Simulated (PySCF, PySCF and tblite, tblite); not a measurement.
**C₅H₃N₃O: telling isomers apart by computed NMR**

Aim: see whether computed shieldings tell isomers of C₅H₃N₃O apart.

Computed with tblite 0.8.0 (tight binding) and PySCF 2.14.0 (DFT, with response routines of our own); each step states its level. Atoms count from 0 throughout.

## 1. The molecule as given

12 atoms, charge 0, multiplicity 1; geometry from: MMFF94s geometry. This is the first candidate.

Bonds of the start (Å): C0–H10 1.10, C0–H11 1.10, C0–H9 1.08, C0–O1 1.43, C2–C3 1.50, C2–C5 1.48, C2–C7 1.48, C3–N4 1.15, C5–N6 1.16, C7–N8 1.17, O1–C2 1.45.

## 2. GFN2-xTB relaxation, isomer A, conformer 1

What the job is given:

```
{"job": {"xc": "GFN2-xTB", "basis": "xTB", "kind": "relax"}, "charge": 0, "multiplicity": 1}
C      0.569100    -1.618100     0.375600
O      0.850700    -0.467400    -0.430000
C     -0.056100     0.649500    -0.275200
C      0.414100     1.734300    -1.190600
N      0.785700     2.570600    -1.881300
C     -0.066900     1.166300     1.108300
N     -0.061300     1.547300     2.207000
C     -1.430100     0.273100    -0.683400
N     -2.505200    -0.059700    -0.991800
H      1.319600    -2.372300     0.175300
H     -0.415500    -2.042700     0.115300
H      0.597100    -1.381500     1.444700
```

The run is started by

```sh
$ OMP_NUM_THREADS=1 python ens_run.py task.json out
```

One launch serves the whole session.

The program printed:

```text
step      E/eV     max force
  0    -677.50599    3.283
  1    -677.09076   10.625
  2    -677.60340    0.883
  3    -677.61846    0.716
  4    -677.62631    1.777
  5    -677.64919    0.431
  6    -677.65157    0.154
  7    -677.65434    0.220
  8    -677.65521    0.179
  9    -677.65521    0.306
 10    -677.65621    0.062
 11    -677.65639    0.054
 12    -677.65660    0.038
 13    -677.65660    0.038
 14    -677.65664    0.068
 15    -677.65677    0.047
 16    -677.65697    0.034
 17    -677.65708    0.068
 18    -677.65722    0.109
 19    -677.65742    0.039
 20    -677.65758    0.052
 21    -677.65759    0.099
 22    -677.65769    0.024
 23    -677.65773    0.019
 24    -677.65777    0.028
 25    -677.65780    0.024
 26    -677.65783    0.023
 27    -677.65786    0.019
 28    -677.65788    0.013
 29    -677.65789    0.009
 30    -677.65790    0.011
 31    -677.65791    0.012
 32    -677.65791    0.008
 33    -677.65791    0.003
```

Relaxing gained 0.152 eV and moved the atoms by 0.04 Å on average (rms).

## 3. Shieldings, isomer A, conformer 1: WP04/pcSseg-1 in tetrahydrofuran

What the job is given:

```
{"job": {"xc": "WP04", "basis": "pcSseg-1", "solvent": "tetrahydrofuran", "kind": "nmr", "pop": true}, "charge": 0, "multiplicity": 1}
C      0.553340    -1.604421     0.375978
O      0.864481    -0.479858    -0.421936
C     -0.024418     0.607526    -0.286651
C      0.417459     1.695282    -1.167676
N      0.744782     2.550718    -1.844762
C     -0.069603     1.148699     1.081608
N     -0.090805     1.538275     2.152884
C     -1.406503     0.273774    -0.668089
N     -2.469349    -0.018244    -0.959493
H      1.328934    -2.331900     0.147881
H     -0.427271    -2.019973     0.120943
H      0.580152    -1.360565     1.443285
```

The program printed:

```text
coarse grid: 11568 points
cycle   1  E = -440.6730274752  dE =  1.561e+00  |g| = 1.288e+00  |ddm| = 3.486e+00
cycle   2  E = -438.6868199056  dE =  1.986e+00  |g| = 3.315e+00  |ddm| = 3.732e+00
cycle   3  E = -440.9677047493  dE = -2.281e+00  |g| = 3.744e-01  |ddm| = 2.980e+00
cycle   4  E = -440.9862720328  dE = -1.857e-02  |g| = 2.461e-01  |ddm| = 3.762e-01
cycle   5  E = -440.9976951040  dE = -1.142e-02  |g| = 4.401e-02  |ddm| = 1.835e-01
cycle   6  E = -440.9980965533  dE = -4.014e-04  |g| = 7.600e-03  |ddm| = 3.849e-02
cycle   7  E = -440.9981079547  dE = -1.140e-05  |g| = 2.326e-03  |ddm| = 6.306e-03
cycle   8  E = -440.9981089026  dE = -9.479e-07  |g| = 8.960e-04  |ddm| = 1.554e-03
final grid: 116344 points
cycle   9  E = -441.0907595317  dE = -4.579e-05  |g| = 8.449e-03  |ddm| = 3.813e-02
cycle  10  E = -441.0907371480  dE =  2.238e-05  |g| = 1.404e-02  |ddm| = 1.416e-02
cycle  11  E = -441.0907722130  dE = -3.507e-05  |g| = 2.337e-03  |ddm| = 9.610e-03
cycle  12  E = -441.0907732541  dE = -1.041e-06  |g| = 7.629e-04  |ddm| = 1.799e-03
cycle  13  E = -441.0907733668  dE = -1.127e-07  |g| = 1.953e-04  |ddm| = 5.778e-04
cycle  14  E = -441.0907733718  dE = -5.016e-09  |g| = 1.296e-04  |ddm| = 2.071e-04
cycle  15  E = -441.0907733746  dE = -2.766e-09  |g| = 5.552e-05  |ddm| = 9.875e-05
cycle  16  E = -441.0907733753  dE = -6.809e-10  |g| = 5.821e-06  |ddm| = 3.938e-05
converged SCF energy = -441.0907733753

GIAO shielding tensors (ppm)
atom      isotropic    diamagn.    paramagn.     s11        s22        s33       span
  0 C      114.557     245.943    -131.387     85.311     88.949    169.410     84.098
  1 O      241.436     396.910    -155.473    199.209    206.849    318.251    119.041
  2 C      116.120     235.219    -119.099     95.342     99.164    153.856     58.514
  3 C       65.841     260.140    -194.299    -51.581    -45.107    294.210    345.790
  4 N      -41.464     337.783    -379.248   -208.137   -199.931    283.674    491.811
  5 C       65.990     263.177    -197.187    -50.146    -44.707    292.821    342.967
  6 N      -46.335     338.005    -384.340   -222.099   -197.526    280.620    502.720
  7 C       66.005     263.169    -197.164    -50.113    -44.690    292.818    342.931
  8 N      -46.360     338.003    -384.363   -222.154   -197.539    280.613    502.767
  9 H       27.771      27.572       0.199     24.040     25.399     33.873      9.834
 10 H       28.002      29.700      -1.699     24.518     26.523     32.964      8.446
 11 H       28.005      29.707      -1.702     24.522     26.523     32.971      8.448
```

It took 24 s on 1 thread of Arm Neoverse V2, shared host.

In short: HOMO -10.62 eV, LUMO -4.26 eV; dipole 4.37 D.

The fields below are evaluated on a grid from the run's orbitals.

Frontier orbitals at WP04/pcSseg-1, with the share of their density that lies nearest to each atom:

| orbital | energy (eV) | lies on |
| --- | --- | --- |
| HOMO | -10.62 | O1 63 %; H10, H11 about 11 % each |
| LUMO | -4.26 | N4, N6, N8 about 14 % each; O1 13 %; 4 C atoms about 11 % each |

ELF in a plane through or near 3 of the atoms.

Ten even steps from ' ' (0.00) to '@' (0.99):
```
                                                        
                                                        
                                                        
                                                        
                                                        
                                                        
                                        ..              
              ......  ..====..    ..==++==--==::        
          --##%%##==..++%%%%--..::++**####****++::      
          %%@@@@@@%%==##******::++**..**%%##%%##==..    
          %%@@@@@@%%==##**##**::++##::**%%##%%##==..    
          --##%%##==..++%%%%--..::++**####****++::      
              ......  ..====..    ..==++==----::        
                                        ..              
                                                        
                                                        
                                                        
                                                        
                                                        
                                                        
```
The map spans 11.0 Å across and 9.4 Å up, centred on the molecule. Atoms in the plane (x, y in Å): O1 (-0.4, 0.0), C3 (1.9, 0.0), H9 (-2.4, 0.0).

On the surface of density 0.002 e/bohr³ the electrostatic potential runs from -1.32 V near N4 to 2.12 V near C7.

## 4. Single-point energy, isomer A, conformer 1: B3LYP/def2-SVP in tetrahydrofuran

The job, as its differences from that of step 3:

```diff
@@ -1,2 +1,2 @@
-{"job": {"xc": "WP04", "basis": "pcSseg-1", "solvent": "tetrahydrofuran", "kind": "nmr", "pop": true}, "charge": 0, "multiplicity": 1}
+{"job": {"xc": "B3LYP", "basis": "def2-SVP", "solvent": "tetrahydrofuran", "kind": "sp"}, "charge": 0, "multiplicity": 1}
 C      0.553340    -1.604421     0.375978
```

The program printed:

```text
coarse grid: 11568 points
cycle   1  E = -431.0867548779  dE =  1.524e+00  |g| = 9.778e-01  |ddm| = 4.493e+00
cycle   2  E = -430.0104859090  dE =  1.076e+00  |g| = 2.445e+00  |ddm| = 4.001e+00
cycle   3  E = -431.2873563089  dE = -1.277e+00  |g| = 2.118e-01  |ddm| = 2.853e+00
cycle   4  E = -431.2930834394  dE = -5.727e-03  |g| = 1.292e-01  |ddm| = 4.053e-01
cycle   5  E = -431.2963537607  dE = -3.270e-03  |g| = 2.140e-02  |ddm| = 1.640e-01
cycle   6  E = -431.2964524189  dE = -9.866e-05  |g| = 4.539e-03  |ddm| = 3.194e-02
cycle   7  E = -431.2964568304  dE = -4.411e-06  |g| = 9.406e-04  |ddm| = 6.885e-03
final grid: 116344 points
cycle   8  E = -431.3747254209  dE = -3.032e-05  |g| = 4.310e-03  |ddm| = 3.996e-02
cycle   9  E = -431.3747200278  dE =  5.393e-06  |g| = 6.824e-03  |ddm| = 1.030e-02
cycle  10  E = -431.3747290000  dE = -8.972e-06  |g| = 1.734e-03  |ddm| = 7.423e-03
cycle  11  E = -431.3747296058  dE = -6.058e-07  |g| = 4.471e-04  |ddm| = 1.595e-03
cycle  12  E = -431.3747296460  dE = -4.013e-08  |g| = 1.292e-04  |ddm| = 5.661e-04
cycle  13  E = -431.3747296489  dE = -2.915e-09  |g| = 5.967e-05  |ddm| = 1.914e-04
cycle  14  E = -431.3747296495  dE = -6.630e-10  |g| = 2.164e-05  |ddm| = 6.269e-05
converged SCF energy = -431.3747296495
```

It took 7 s on 1 thread of Arm Neoverse V2, shared host.

In short: HOMO -8.99 eV, LUMO -2.03 eV; dipole 4.12 D.

## 5. Averages, isomer A: properties at WP04/pcSseg-1 in tetrahydrofuran

What the job is given:

```
{"job": {"study": "conf", "smiles": "COC(C#N)(C#N)C#N", "search": {"seed": 9775, "n_embed": 90, "ff_keep": 18, "window": 2.5, "nmax": 4, "temps": [250, 298.15, 350], "t_ref": 298.15, "order": 0.001}, "level": {"nmr": {"xc": "WP04", "basis": "pcSseg-1", "solvent": "tetrahydrofuran"}, "sp": {"xc": "B3LYP", "basis": "def2-SVP", "solvent": "tetrahydrofuran"}}, "kind": "conf"}, "charge": 0, "multiplicity": 1}
C      0.553340    -1.604421     0.375978
O      0.864481    -0.479858    -0.421936
C     -0.024418     0.607526    -0.286651
C      0.417459     1.695282    -1.167676
N      0.744782     2.550718    -1.844762
C     -0.069603     1.148699     1.081608
N     -0.090805     1.538275     2.152884
C     -1.406503     0.273774    -0.668089
N     -2.469349    -0.018244    -0.959493
H      1.328934    -2.331900     0.147881
H     -0.427271    -2.019973     0.120943
H      0.580152    -1.360565     1.443285
```

The program printed:

```text
conformer  sym    E(xTB)   E(DFT)   G(298.15 K)  weight  dipole/D
    1     Cs      0.000    0.000    0.000   1.0000    4.124

mean shielding (ppm) by class
class atoms           250 K   298.15 K      350 K
  0 C  0            114.556    114.556    114.556
  1 O  1            241.436    241.436    241.436
  2 C  2             116.12     116.12     116.12
  3 C  3,5,7         65.945     65.945     65.945
  4 N  4,6,8         -44.72     -44.72     -44.72
  5 H  9,10,11       27.926     27.926     27.926
```

The search (ETKDG, MMFF94s, GFN2-xTB) embedded 90 structures, kept 1 distinct ones after the force field and 1 after xTB; 1 was carried on (window 2.5 kcal/mol at the search's own energies). Energies: B3LYP/def2-SVP in tetrahydrofuran with D3(BJ).

The conformers at 298 K:

```
no.  group  mirror pair  ΔE xTB  ΔE DFT    ΔG  weight (%)  μ (D)  C0–O1–C2–C3 (°)     A, B, C (GHz)
  1     Cs           no    0.00    0.00  0.00       100.0   4.12             -180  1.80, 1.55, 1.38
```

Energies in kcal/mol. ΔG holds xTB vibrations and rotation, symmetry numbers and mirror pairs.

Shifts against references run at the same level (1H TMS 31.98, 13C TMS 175.8 ppm of shielding), by class of atoms, at 298 K:

| atoms | environment | average |
| --- | --- | --- |
| C3, C5, C7 | nitrile carbon | 109.8 |
| C0 | methyl carbon bonded to O | 61.2 |
| C2 | fully substituted sp3 carbon bonded to O, α to a nitrile | 59.7 |
| H9, H10, H11 | hydrogen on a methyl carbon bonded to O | 4.05 |
| O1 | ether oxygen | 241.4 (σ) |
| N4, N6, N8 | nitrile nitrogen | -44.7 (σ) |

## 6. GFN2-xTB relaxation, isomer B, conformer 1

What the job is given:

```
{"job": {"xc": "GFN2-xTB", "basis": "xTB", "kind": "relax"}, "charge": 0, "multiplicity": 1}
N      2.610200     0.730200     0.820900
C      1.633300     0.289800     0.341300
C      0.429700    -0.317800    -0.215500
C      0.333100    -0.060600    -1.676100
N      0.250500     0.094900    -2.807500
C      0.402300    -1.765400     0.040900
N      0.361600    -2.899400     0.269000
C     -0.816700     0.291300     0.483700
O     -0.921900     1.696700     0.300400
H     -1.750500    -0.161900     0.093600
H     -0.798600     0.094900     1.558700
H     -1.731800     2.006700     0.764400
```

The program printed:

```text
step      E/eV     max force
  0    -677.75773    4.078
  1    -677.23823   14.803
  2    -677.88684    1.345
  3    -677.89949    1.767
  4    -677.93148    1.025
  5    -677.94344    0.501
  6    -677.94580    1.044
  7    -677.94983    0.567
  8    -677.95294    0.234
  9    -677.95571    0.122
 10    -677.95937    0.220
 11    -677.96082    0.137
 12    -677.96172    0.093
 13    -677.96261    0.103
 14    -677.96358    0.148
 15    -677.96445    0.119
 16    -677.96516    0.061
 17    -677.96569    0.065
 18    -677.96619    0.077
 19    -677.96684    0.086
 20    -677.96774    0.106
 21    -677.96864    0.086
 22    -677.96913    0.045
 23    -677.96930    0.033
 24    -677.96930    0.033
 25    -677.96934    0.048
 26    -677.96949    0.023
 27    -677.96952    0.016
 28    -677.96953    0.032
 29    -677.96955    0.022
 30    -677.96957    0.018
 31    -677.96959    0.012
 32    -677.96961    0.025
 33    -677.96963    0.027
 34    -677.96965    0.016
 35    -677.96970    0.021
 36    -677.96973    0.024
 37    -677.96977    0.020
 38    -677.96979    0.010
 39    -677.96979    0.010
 40    -677.96980    0.009
 41    -677.96981    0.011
 42    -677.96981    0.007
 43    -677.96981    0.003
```

The energy fell by 0.212 eV, and the atoms moved 0.08 Å (root mean square).

## 7. Shieldings, isomer B, conformer 1: WP04/pcSseg-1 in tetrahydrofuran

What the job is given:

```
{"job": {"xc": "WP04", "basis": "pcSseg-1", "solvent": "tetrahydrofuran", "kind": "nmr", "pop": false}, "charge": 0, "multiplicity": 1}
N      2.539344     0.734706     0.786242
C      1.591346     0.278593     0.348622
C      0.373755    -0.319177    -0.188324
C      0.313859    -0.065103    -1.623613
N      0.251131     0.119158    -2.746266
C      0.421327    -1.758542     0.031664
N      0.443350    -2.883723     0.213404
C     -0.872120     0.286024     0.513017
O     -0.861318     1.662456     0.265241
H     -1.771255    -0.197839     0.101567
H     -0.807651     0.062358     1.588969
H     -1.620571     2.080405     0.683449
```

The program printed:

```text
coarse grid: 11568 points
cycle   1  E = -440.6907123159  dE =  1.574e+00  |g| = 1.323e+00  |ddm| = 3.505e+00
cycle   2  E = -438.8863460131  dE =  1.804e+00  |g| = 3.147e+00  |ddm| = 4.013e+00
cycle   3  E = -440.9672124482  dE = -2.081e+00  |g| = 5.276e-01  |ddm| = 3.246e+00
cycle   4  E = -441.0202578451  dE = -5.305e-02  |g| = 1.888e-01  |ddm| = 4.440e-01
cycle   5  E = -441.0265118686  dE = -6.254e-03  |g| = 3.797e-02  |ddm| = 1.539e-01
cycle   6  E = -441.0268140121  dE = -3.021e-04  |g| = 1.096e-02  |ddm| = 3.593e-02
cycle   7  E = -441.0268350472  dE = -2.104e-05  |g| = 4.952e-03  |ddm| = 9.133e-03
cycle   8  E = -441.0268395621  dE = -4.515e-06  |g| = 1.641e-03  |ddm| = 3.659e-03
final grid: 116344 points
cycle   9  E = -441.1185999674  dE = -4.412e-05  |g| = 7.803e-03  |ddm| = 3.708e-02
cycle  10  E = -441.1185761881  dE =  2.378e-05  |g| = 1.333e-02  |ddm| = 1.445e-02
cycle  11  E = -441.1186102377  dE = -3.405e-05  |g| = 3.798e-03  |ddm| = 1.004e-02
cycle  12  E = -441.1186130418  dE = -2.804e-06  |g| = 8.368e-04  |ddm| = 2.562e-03
cycle  13  E = -441.1186131678  dE = -1.260e-07  |g| = 3.279e-04  |ddm| = 6.456e-04
cycle  14  E = -441.1186131862  dE = -1.834e-08  |g| = 1.580e-04  |ddm| = 2.935e-04
cycle  15  E = -441.1186131909  dE = -4.757e-09  |g| = 3.361e-05  |ddm| = 1.112e-04
cycle  16  E = -441.1186131912  dE = -2.233e-10  |g| = 5.505e-06  |ddm| = 3.168e-05
converged SCF energy = -441.1186131912

GIAO shielding tensors (ppm)
atom      isotropic    diamagn.    paramagn.     s11        s22        s33       span
  0 N      -37.578     338.509    -376.087   -208.112   -200.327    295.704    503.816
  1 C       63.939     260.308    -196.369    -53.181    -47.121    292.120    345.301
  2 C      144.665     244.043     -99.378    137.822    142.438    153.736     15.914
  3 C       63.942     260.307    -196.365    -53.175    -47.119    292.120    345.295
  4 N      -37.594     338.504    -376.097   -208.103   -200.374    295.697    503.800
  5 C       65.188     259.731    -194.542    -50.701    -47.214    293.480    344.181
  6 N      -39.666     338.271    -377.937   -206.826   -204.640    292.469    499.295
  7 C       99.395     239.220    -139.825     78.783     89.811    129.592     50.809
  8 O      292.807     390.565     -97.759    245.704    269.093    363.623    117.920
  9 H       27.138      27.828      -0.690     23.334     27.141     30.940      7.607
 10 H       27.139      27.833      -0.694     23.336     27.141     30.940      7.604
 11 H       29.420      28.657       0.763     20.218     24.305     43.737     23.519
```

It took 17 s on 1 thread of Arm Neoverse V2, shared host.

In short: HOMO -10.04 eV, LUMO -3.24 eV; dipole 6.27 D.

## 8. Single-point energy, isomer B, conformer 1: B3LYP/def2-SVP in tetrahydrofuran

The job, as its differences from that of step 7:

```diff
@@ -1,2 +1,2 @@
-{"job": {"xc": "WP04", "basis": "pcSseg-1", "solvent": "tetrahydrofuran", "kind": "nmr", "pop": false}, "charge": 0, "multiplicity": 1}
+{"job": {"xc": "B3LYP", "basis": "def2-SVP", "solvent": "tetrahydrofuran", "kind": "sp"}, "charge": 0, "multiplicity": 1}
 N      2.539344     0.734706     0.786242
```

The program printed:

```text
coarse grid: 11568 points
cycle   1  E = -431.1075215015  dE =  1.535e+00  |g| = 9.982e-01  |ddm| = 4.483e+00
cycle   2  E = -430.0920033014  dE =  1.016e+00  |g| = 2.373e+00  |ddm| = 3.991e+00
cycle   3  E = -431.3062706481  dE = -1.214e+00  |g| = 2.816e-01  |ddm| = 2.883e+00
cycle   4  E = -431.3200182123  dE = -1.375e-02  |g| = 1.065e-01  |ddm| = 3.829e-01
cycle   5  E = -431.3222108883  dE = -2.193e-03  |g| = 1.516e-02  |ddm| = 1.165e-01
cycle   6  E = -431.3222636323  dE = -5.274e-05  |g| = 5.003e-03  |ddm| = 2.229e-02
cycle   7  E = -431.3222679387  dE = -4.306e-06  |g| = 2.351e-03  |ddm| = 5.488e-03
final grid: 116344 points
cycle   8  E = -431.3999137272  dE = -2.600e-05  |g| = 6.218e-03  |ddm| = 4.647e-02
cycle   9  E = -431.3998842755  dE =  2.945e-05  |g| = 1.322e-02  |ddm| = 1.566e-02
cycle  10  E = -431.3999220718  dE = -3.780e-05  |g| = 1.451e-03  |ddm| = 1.072e-02
cycle  11  E = -431.3999224670  dE = -3.953e-07  |g| = 5.249e-04  |ddm| = 1.534e-03
cycle  12  E = -431.3999225200  dE = -5.298e-08  |g| = 1.836e-04  |ddm| = 5.183e-04
cycle  13  E = -431.3999225271  dE = -7.103e-09  |g| = 5.390e-05  |ddm| = 2.075e-04
cycle  14  E = -431.3999225277  dE = -5.560e-10  |g| = 1.347e-05  |ddm| = 7.805e-05
converged SCF energy = -431.3999225277
```

It took 6.9 s on 1 thread of Arm Neoverse V2, shared host.

In short: HOMO -8.37 eV, LUMO -0.95 eV; dipole 6.09 D.

## 9. The ensemble, isomer B: properties at WP04/pcSseg-1 in tetrahydrofuran

What the job is given:

```
{"job": {"study": "conf", "smiles": "N#CC(C#N)(C#N)CO", "search": {"seed": 9775, "n_embed": 90, "ff_keep": 18, "window": 2.5, "nmax": 4, "temps": [250, 298.15, 350], "t_ref": 298.15, "order": 0.001}, "level": {"nmr": {"xc": "WP04", "basis": "pcSseg-1", "solvent": "tetrahydrofuran"}, "sp": {"xc": "B3LYP", "basis": "def2-SVP", "solvent": "tetrahydrofuran"}}, "kind": "conf"}, "charge": 0, "multiplicity": 1}
N      2.539344     0.734706     0.786242
C      1.591346     0.278593     0.348622
C      0.373755    -0.319177    -0.188324
C      0.313859    -0.065103    -1.623613
N      0.251131     0.119158    -2.746266
C      0.421327    -1.758542     0.031664
N      0.443350    -2.883723     0.213404
C     -0.872120     0.286024     0.513017
O     -0.861318     1.662456     0.265241
H     -1.771255    -0.197839     0.101567
H     -0.807651     0.062358     1.588969
H     -1.620571     2.080405     0.683449
```

The program printed:

```text
conformer  sym    E(xTB)   E(DFT)   G(298.15 K)  weight  dipole/D
    1     Cs      0.000    0.000    0.000   1.0000    6.092

mean shielding (ppm) by class
class atoms           250 K   298.15 K      350 K
  0 N  0,4,6        -38.279    -38.279    -38.279
  1 C  1,3,5         64.357     64.357     64.357
  2 C  2            144.665    144.665    144.665
  3 C  7             99.395     99.395     99.395
  4 O  8            292.807    292.807    292.807
  5 H  9,10          27.139     27.139     27.139
  6 H  11             29.42      29.42      29.42
```

The search (ETKDG, MMFF94s, GFN2-xTB) embedded 90 structures, kept 1 distinct ones after the force field and 1 after xTB; 1 was carried on (window 2.5 kcal/mol at the search's own energies). Energies: B3LYP/def2-SVP in tetrahydrofuran with D3(BJ).

The conformers at 298 K:

```csv
no.,group,mirror pair,ΔE xTB,ΔE DFT,ΔG,weight (%),μ (D),C1–C2–C7–O8 (°),C2–C7–O8–H11 (°),"A, B, C (GHz)"
1,Cs,no,0.00,0.00,0.00,100.0,6.09,60,180,"1.80, 1.51, 1.34"
```

Energies in kcal/mol. ΔG holds xTB vibrations and rotation, symmetry numbers and mirror pairs.

Shifts against references run at the same level (1H TMS 31.98, 13C TMS 175.8 ppm of shielding), by class of atoms, at 298 K:

```csv
atoms,environment,average
"C1, C3, C5",nitrile carbon,111.4
C7,sp3 CH2 bonded to O,76.4
C2,quaternary sp3 carbon α to a nitrile,31.1
"H9, H10",hydrogen on an sp3 CH2 bonded to O,4.84
H11,hydrogen on an alcohol oxygen,2.56
"N0, N4, N6",nitrile nitrogen,-38.3 (σ)
O8,alcohol oxygen,292.8 (σ)
```

Effective distances for nuclear Overhauser effects, ⟨r⁻⁶⟩^(−1/6) over all pairs of two classes (Å): H9···H11 2.36.

(Part 1 of 4 ends here.)
